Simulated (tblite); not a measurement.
# ZrH2IO2F (SMILES [OH][Zr]([OH])([F])[I]): GFN2-xTB

Aim: the vertical singlet–triplet gap of ZrH2IO2F at GFN2-xTB, from 2 runs. 

The results are computed with tblite 0.8.0.

6 further runs of the same task are left out: 6 set aside as unsound or not needed.

## 1. The system as given

ZrH2IO2F: 7 atoms, total charge 0, spin state singlet. As SMILES, `[OH][Zr]([OH])([F])[I]`. The coordinates come from a PBE0-D4/def2-TZVP relaxation. This is one conformer, not always the lowest.

Bond lengths: O1–Zr2 1.897 Å, Zr2–O3 1.897 Å, Zr2–F4 1.902 Å, Zr2–I5 2.747 Å, O1–H6 0.953 Å, O3–H7 0.953 Å. Angles: O1–Zr2–O3 111.1°, O1–Zr2–F4 108.6°, O1–Zr2–I5 109.2°, O3–Zr2–F4 108.6°, O3–Zr2–I5 109.2°, F4–Zr2–I5 110.1°, Zr2–O1–H6 170.6°, Zr2–O3–H7 170.3°.

## 2. Energy and forces at GFN2-xTB

Contents of script.py:

```python
import json
import numpy as np
from tblite.interface import Calculator

symbols = ["O", "Zr", "O", "F", "I", "H", "H"]
numbers = np.array([8, 40, 8, 9, 53, 1, 1])
positions = np.array([  # bohr
    [0.489817, 2.118005, 2.338158],
    [-0.080124, -0.771197, 0.293097],
    [0.837716, -0.143430, -3.115780],
    [1.928843, -3.477474, 1.542961],
    [-5.110386, -2.040148, 0.498510],
    [0.774977, 3.719926, 3.110111],
    [1.274998, 0.465440, -4.753228],
])

calc = Calculator("GFN2-xTB", numbers, positions, charge=0, uhf=0)
calc.set("accuracy", 0.1)
calc.add("spin-polarization", 1.0)
sp = calc.singlepoint()

print(f"Total energy: {sp.get('energy') * 627.5095:.8f} kcal/mol")
eps = np.atleast_2d(sp.get("orbital-energies")) * 27.211386
occ = np.atleast_2d(sp.get("orbital-occupations"))
filled = occ.sum(axis=0) if eps.shape[0] == 1 else occ[0]
homo = np.nonzero(filled > 0.5)[0].max()
print("  MO   occupation   energy/eV")
for i in range(max(0, homo - 4), min(eps.shape[1], homo + 5)):
    print(f"{i + 1:4d} {filled[i]:10.4f} {eps[0, i]:12.4f}")
mu = sp.get("dipole") * 2.541746
print(f"|mu|: {np.linalg.norm(mu):.4f} D, components " + " ".join(f"{c:.4f}" for c in mu))
q = sp.get("charges")
g = sp.get("gradient")
print("atom     charge      dE/dx        dE/dy        dE/dz   (Eh/bohr)")
for i, s in enumerate(symbols):
    print(f"{s:<2}{i + 1:<3} {q[i]:9.4f} {g[i, 0]:12.7f} {g[i, 1]:12.7f} {g[i, 2]:12.7f}")
print(f"gradient norm {np.linalg.norm(g):.6f} Eh/bohr")
out = {k: np.asarray(sp.get(k)).tolist() for k in ("energy", "gradient", "charges", "dipole", "orbital-energies", "orbital-occupations")}
out.update(symbols=symbols, positions=(positions * 0.529177210903).tolist())
json.dump(out, open("results.json", "w"))
```

On the command line:

```sh
$ python script.py
```

The log of the run:

```text
------------------------------------------------------------
  cycle        total energy    energy error   density error
------------------------------------------------------------
      1     -19.31227048216  -1.9391648E+01   2.9629060E-01
      2     -19.53939471027  -2.2712423E-01   2.0975989E-01
      3     -19.55973830897  -2.0343599E-02   7.9230157E-02
      4     -19.56195722595  -2.2189170E-03   4.1530947E-02
      5     -19.56286251483  -9.0528888E-04   2.1887571E-02
      6     -19.56269330522   1.6920961E-04   1.9894449E-02
      7     -19.56339374682  -7.0044160E-04   7.9254195E-03
      8     -19.56341340955  -1.9662729E-05   4.5152913E-03
      9     -19.56347037083  -5.6961282E-05   1.0302481E-03
     10     -19.56347191475  -1.5439206E-06   2.1362291E-04
     11     -19.56347199350  -7.8747796E-08   4.1843219E-05
     12     -19.56347199424  -7.4506445E-10   2.6786232E-05
     13     -19.56347199598  -1.7404247E-09   4.9427632E-06
     14     -19.56347199602  -3.8539838E-11   1.5779362E-06
------------------------------------------------------------

 total:                                   0.014 sec
Total energy: -12276.26453049 kcal/mol
  MO   occupation   energy/eV
  12     1.0000     -12.4650
  13     1.0000     -12.4233
  14     1.0000     -12.3178
  15     1.0000     -12.0492
  16     1.0000     -12.0460
  17     0.0000      -7.7937
  18     0.0000      -7.6634
  19     0.0000      -7.4798
  20     0.0000      -6.5210
|mu|: 6.8523 D, components 5.1830 4.2496 -1.4256
atom     charge      dE/dx        dE/dy        dE/dz   (Eh/bohr)
O 1     -0.6615    0.0098394    0.0185914    0.0090937
Zr2      1.3269   -0.0264121   -0.0152931    0.0046757
O 3     -0.6614    0.0116015    0.0072227   -0.0184518
F 4     -0.4548    0.0094316   -0.0050171    0.0026755
I 5     -0.1863    0.0017729    0.0017872   -0.0006260
H 6      0.3185   -0.0029653   -0.0046045   -0.0010501
H 7      0.3185   -0.0032679   -0.0026866    0.0036830
gradient norm 0.046865 Eh/bohr
```

It took 0.31 s on 1 thread of Intel Xeon at 2.50GHz (Skylake/Cascade Lake), shared host.

## 3. The triplet at the same level

Contents of script.py:

```python
import json
import numpy as np
from tblite.interface import Calculator
from tblite.interface import symbols_to_numbers

geometry = """
O      0.259200     1.120800     1.237300
Zr    -0.042400    -0.408100     0.155100
O      0.443300    -0.075900    -1.648800
F      1.020700    -1.840200     0.816500
I     -2.704300    -1.079600     0.263800
H      0.410100     1.968500     1.645800
H      0.674700     0.246300    -2.515300
"""
lines = [l.split() for l in geometry.strip().splitlines()]
symbols = [l[0] for l in lines]
numbers = np.array(symbols_to_numbers(symbols))
positions = np.array([l[1:4] for l in lines], float) / 0.529177210903

xtb = Calculator("GFN2-xTB", numbers, positions, charge=0, uhf=2)
xtb.set("verbosity", 0)
xtb.set("accuracy", 0.1)
xtb.add("spin-polarization", 1.0)
res = xtb.singlepoint()

print(f"Total energy: {res.get('energy') * 2625.4996:.8f} kJ/mol")
eps = np.atleast_2d(res.get("orbital-energies")) * 27.211386
occ = np.atleast_2d(res.get("orbital-occupations"))
filled = occ.sum(axis=0) if eps.shape[0] == 1 else occ[0]
homo = np.nonzero(filled > 0.5)[0].max()
print("  MO   occupation   energy/eV")
for i in range(max(0, homo - 4), min(eps.shape[1], homo + 5)):
    print(f"{i + 1:4d} {filled[i]:10.4f} {eps[0, i]:12.4f}")
mu = res.get("dipole") * 2.541746
print(f"Dipole moment: {np.linalg.norm(mu):.4f} D, components " + " ".join(f"{c:.4f}" for c in mu))
q = res.get("charges")
g = res.get("gradient")
print("atom     charge      dE/dx        dE/dy        dE/dz   (Eh/bohr)")
for i, s in enumerate(symbols):
    print(f"{s:<2}{i + 1:<3} {q[i]:9.4f} {g[i, 0]:12.7f} {g[i, 1]:12.7f} {g[i, 2]:12.7f}")
print(f"gradient norm {np.linalg.norm(g):.6f} Eh/bohr")
out = {k: np.asarray(res.get(k)).tolist() for k in ("energy", "gradient", "charges", "dipole", "orbital-energies", "orbital-occupations")}
out.update(symbols=symbols, positions=(positions * 0.529177210903).tolist())
json.dump(out, open("results.json", "w"))
```

On the command line:

```sh
$ python script.py
```

The log of the run:

```text
Total energy: -50903.16827298 kJ/mol
  MO   occupation   energy/eV
  13     1.0000     -12.7752
  14     1.0000     -12.7194
  15     1.0000     -12.6943
  16     1.0000     -12.6838
  17     0.9163      -7.1856
  18     0.0827      -7.0615
  19     0.0011      -6.9468
  20     0.0000      -5.9622
  21     0.0000      -5.9018
Dipole moment: 5.5187 D, components 2.5573 4.5748 -1.7284
atom     charge      dE/dx        dE/dy        dE/dz   (Eh/bohr)
O 1     -0.5530    0.0048217   -0.0057139   -0.0103960
Zr2      0.8443   -0.0168187   -0.0096258    0.0029409
O 3     -0.5529    0.0034057    0.0035710    0.0117895
F 4     -0.3964   -0.0030276    0.0141530   -0.0060616
I 5      0.0050    0.0184432    0.0072517   -0.0018306
H 6      0.3265   -0.0031628   -0.0064161   -0.0021500
H 7      0.3265   -0.0036615   -0.0032199    0.0057078
gradient norm 0.038288 Eh/bohr
```

Run time: 0.35 s. Hardware: 1 thread of Intel Xeon at 2.50GHz (Skylake/Cascade Lake), shared host.

## 4. Results

Level: GFN2-xTB.

| quantity | value |
| --- | --- |
| singlet: total energy | -19.56347 Eh |
| singlet: dipole moment | 6.85 D |
| singlet: HOMO energy | -12.05 eV |
| singlet: LUMO energy | -7.79 eV |
| singlet: HOMO–LUMO gap | 4.25 eV |
| singlet: largest force on an atom | 1.588 eV/Å |
| triplet: total energy | -19.38799 Eh |
| triplet: dipole moment | 5.52 D |
| triplet: HOMO energy (as the program lists it) | -7.19 eV |
| triplet: LUMO energy (as the program lists it) | -7.06 eV |
| triplet: largest force on an atom | 1.023 eV/Å |
| vertical energy of the triplet above the singlet | 4.775 eV |

**Reading.** At this shape the triplet lies 4.78 eV (461 kJ/mol) above the singlet. The largest force (singlet) is 1.59 eV/Å: the shape isn't a stationary point for this species at this level.
